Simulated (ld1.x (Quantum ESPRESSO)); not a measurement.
# Europium: generating and testing a TM potential

Do these settings give a usable potential? It is generated, then checked for transferability, scattering, ghosts and hardness.

Program: ld1.x (Quantum ESPRESSO) 7.5. Reference atom: LDA (PW92), scalar-relativistic, spherical and spin-unpolarised. All values are calculated.

### Step 1. Settings

Typed settings, in words:

```
element                 : europium (Eu, Z = 63)
type                    : norm-conserving Troullier–Martins (Kleinman–Bylander form)
frozen core             : [Xe]
valence charge          : 9
reference configuration : 4f6 5d0 6s0 6p0 (charge +3)
partial waves           : 6s (bound, empty): rc 2.20 bohr; 6p (bound, empty): rc 3.20 bohr; 5d (bound, empty): rc 2.85 bohr; 4f (bound): rc 1.50 bohr
local potential         : all-electron potential smoothed inside 2.45 bohr (lloc = -1)
core correction         : a·sin(br)/r model core inside 1.20 bohr
```

### Step 2. Generation

Eu.in reads:

```
 &input
   title='Eu', zed=63., rel=1, dft='PW', iswitch=3,
   config='[Xe] 4f6 5d0 6s0 6p0',
   nld=4, rlderiv=3.50, eminld=-4.0, emaxld=5.0, deld=0.02
 /
 &inputp
   pseudotype=2, tm=.true., lloc=-1, rcloc=2.45,
   nlcc=.true., rcore=1.20,
   file_pseudopw='Eu.UPF', file_wfcaegen='ae.wfc', file_wfcncgen='nc.wfc', file_beta='beta', file_chi='chi'
 /
4
6S  1  0   0.00   0.00  2.20  2.20  0.0
6P  2  1   0.00   0.00  3.20  3.20  0.0
5D  3  2   0.00   0.00  2.85  2.85  0.0
4F  4  3   6.00   0.00  1.50  1.50  0.0
 &test
   configts(1)='4f6 5d0 6s0 6p0'
 /
```

Command:

```console
ld1.x < Eu.in > Eu.out
```

What the program wrote to Eu.out (without the banner and most projector matrices):

```text
     Program LD1 v.7.5
     --------------------------- All-electron run ----------------------------

     Eu
     scalar relativistic calculation

     atomic number is 63.00
     dft =PW   lsd =0 sic =0 latt =0  beta=0.20 tr2=1.0E-14
     Exchange-correlation= PW
                           (   1   4   0   0   0   0   0)
     mesh =1261 r(mesh) = 100.16965 a.u. xmin = -7.00 dx = 0.01250
     1 Ry =  13.60569312 eV, c = 137.03599908

     n l     nl                  e(Ry)          e(Ha)          e(eV)
     1 0     1S 1( 2.00)     -3554.1339     -1777.0670    -48356.4553
     2 0     2S 1( 2.00)      -585.6754      -292.8377     -7968.5193
     2 1     2P 1( 6.00)      -522.2897      -261.1449     -7106.1136
     3 0     3S 1( 2.00)      -130.7159       -65.3579     -1778.4801
     3 1     3P 1( 6.00)      -110.9908       -55.4954     -1510.1073
     4 0     4S 1( 2.00)       -27.7956       -13.8978      -378.1784
     4 1     4P 1( 6.00)       -21.2931       -10.6465      -289.7070
     3 2     3D 1(10.00)       -84.5594       -42.2797     -1150.4890
     5 0     5S 1( 2.00)        -5.3755        -2.6878       -73.1377
     5 1     5P 1( 6.00)        -3.7594        -1.8797       -51.1487
     4 2     4D 1(10.00)       -12.2301        -6.1150      -166.3983
     4 3     4F 1( 6.00)        -2.4574        -1.2287       -33.4347
     5 2     5D 1( 0.00)        -1.8200        -0.9100       -24.7627
     6 0     6S 1( 0.00)        -1.6339        -0.8169       -22.2297
     6 1     6P 1( 0.00)        -1.2370        -0.6185       -16.8306

     final scf error:  3.3E-15 reached in  32 iterations

     Etot =  -21670.246432 Ry,  -10835.123216 Ha, -294838.722856 eV

     Ekin =   23212.738338 Ry,   11606.369169 Ha,  315825.394374 eV
     Encl =  -52698.768020 Ry,  -26349.384010 Ha, -717003.265644 eV
     Eh   =    8282.957966 Ry,    4141.478983 Ha,  112695.384238 eV
     Exc  =    -467.174716 Ry,    -233.587358 Ha,   -6356.235824 eV

     normalization and overlap integrals

     s(1S/1S) =  1.000000  <r> =   0.0223  <r2> =    0.0007  r(max) =   0.0142
     s(2S/2S) =  1.000000  <r> =   0.0952  <r2> =    0.0107  r(max) =   0.0806
     s(2P/2P) =  1.000000  <r> =   0.0839  <r2> =    0.0086  r(max) =   0.0652
     s(3S/3S) =  1.000000  <r> =   0.2499  <r2> =    0.0713  r(max) =   0.2304
     s(3P/3P) =  1.000000  <r> =   0.2483  <r2> =    0.0714  r(max) =   0.2247
     s(4S/4S) =  1.000000  <r> =   0.5657  <r2> =    0.3612  r(max) =   0.5256
     s(4P/4P) =  1.000000  <r> =   0.5986  <r2> =    0.4077  r(max) =   0.5526
     s(3D/3D) =  1.000000  <r> =   0.2261  <r2> =    0.0601  r(max) =   0.1839
     s(5S/5S) =  1.000000  <r> =   1.3480  <r2> =    2.0397  r(max) =   1.2145
     s(5P/5P) =  1.000000  <r> =   1.5545  <r2> =    2.7281  r(max) =   1.3763
     s(4D/4D) =  1.000000  <r> =   0.6517  <r2> =    0.4928  r(max) =   0.5737
     s(4F/4F) =  1.000000  <r> =   0.8761  <r2> =    0.9895  r(max) =   0.5809
     s(5D/5D) =  1.000000  <r> =   2.1700  <r2> =    5.3881  r(max) =   1.8347
     s(6S/6S) =  1.000000  <r> =   3.1088  <r2> =   10.7623  r(max) =   2.8773
     s(6P/6P) =  1.000000  <r> =   3.6737  <r2> =   15.0796  r(max) =   3.3850

     ------------------------ End of All-electron run ------------------------

     --------------------- Generating NC pseudopotential ---------------------

      Generating local potential from pseudized AE potential:
      Matching radius rcloc =   2.4500

      Local pseudo, rcloc= 2.477 Estimated cut-off energy=     3.75 Ry

      Computing core charge for nlcc:

       r > 1.21 : true rho core
       r < 1.21 : rho core = a sin(br)/r    a=   9.36  b=   1.85

      Integrated core pseudo-charge :  12.02

      Wfc   6S  rcut= 2.186  Using Troullier-Martins method

      Wfc   6P  rcut= 3.180  Using Troullier-Martins method

      Wfc   5D  rcut= 2.877  Using Troullier-Martins method

      Wfc   4F  rcut= 1.502  Using Troullier-Martins method

     ------------------- End of pseudopotential generation -------------------

     [... the all-electron block is printed once more ...]


     Computing logarithmic derivative in   3.49256
     Computing logarithmic derivative in   3.49256
     Computing the partial wave expansion
     R is outside the sphere for l=    0 j= 0.00
     R is outside the sphere for l=    1 j= 0.00
     R is outside the sphere for l=    2 j= 0.00
     R is outside the sphere for l=    3 j= 0.00

     ---------------------- Testing the pseudopotential ----------------------

     Eu
     scalar relativistic calculation

     atomic number is 63.00   valence charge is  9.00
     dft =PW   lsd =0 sic =0 latt =0  beta=0.20 tr2=1.0E-14
     mesh =1261 r(mesh) = 100.16965 xmin = -7.00 dx = 0.01250

     n l     nl             e AE (Ry)        e PS (Ry)    De AE-PS (Ry)
     4 3     4F   1( 6.00)       -2.45740       -2.45740        0.00000
     3 2     5D   1( 0.00)       -1.82003       -1.82003        0.00000
     1 0     6S   1( 0.00)       -1.63385       -1.63385       -0.00001
     2 1     6P   1( 0.00)       -1.23703       -1.23703       -0.00000

     eps = 9.0E-16  iter =  4

     Etot =  -21670.246432 Ry,  -10835.123216 Ha, -294838.722856 eV
     Etotps =   -63.532367 Ry,     -31.766183 Ha,    -864.401883 eV

     Ekin =     152.970024 Ry,      76.485012 Ha,    2081.263200 eV
     Encl =    -103.077813 Ry,     -51.538907 Ha,   -1402.445097 eV
     Ehrt =      35.338661 Ry,      17.669331 Ha,     480.806982 eV
     Ecxc =     -27.589079 Ry,     -13.794539 Ha,    -375.368539 eV
     (Ecc =     -14.654623 Ry,      -7.327312 Ha,    -199.386310 eV)
     Epseu=    -121.174160 Ry,     -60.587080 Ha,   -1648.658429 eV

     ---------------------- End of pseudopotential test ----------------------
```

Wall time 2.9 s (1 thread of Neoverse-V2, shared host). (Generation and the later configuration tests together.)

Partial waves on a coarse radial grid (AE all-electron, PS pseudo):

```
r (bohr)    6s AE   6s PS    6p AE   6p PS
   0.160  -0.1462  0.1603  -0.1339  0.0036
   0.320   0.0956  0.2779   0.0729  0.0142
   0.480   0.2259  0.3254   0.2077  0.0309
   0.640   0.0159  0.3053   0.0734  0.0529
   0.800  -0.2275  0.2473  -0.1278  0.0786
   0.960  -0.3596  0.1867  -0.2768  0.1066
   1.120  -0.3672  0.1436  -0.3429  0.1357
   1.280  -0.2832  0.1235  -0.3346  0.1651
   1.440  -0.1463  0.1266  -0.2717  0.1947
   1.600   0.0119  0.1567  -0.1744  0.2249
   1.760   0.1695  0.2213  -0.0592  0.2568
   1.920   0.3127  0.3212   0.0610  0.2917
   2.080   0.4343  0.4344   0.1774  0.3308
   2.240   0.5307  0.5307   0.2839  0.3747
   2.400   0.6018  0.6018   0.3770  0.4230
   2.560   0.6492  0.6492   0.4548  0.4734
   2.720   0.6755  0.6755   0.5168  0.5221
   2.880   0.6839  0.6839   0.5634  0.5642
   3.040   0.6773  0.6773   0.5955  0.5956
   3.200   0.6591  0.6591   0.6147  0.6147
   3.360   0.6321  0.6321   0.6225  0.6225
   3.520   0.5987  0.5987   0.6207  0.6207
   3.680   0.5612  0.5612   0.6107  0.6107
   3.840   0.5212  0.5212   0.5943  0.5943
   4.000   0.4803  0.4803   0.5727  0.5727
   4.160   0.4395  0.4395   0.5474  0.5474
```

(Part 1 of 2 ends here.)
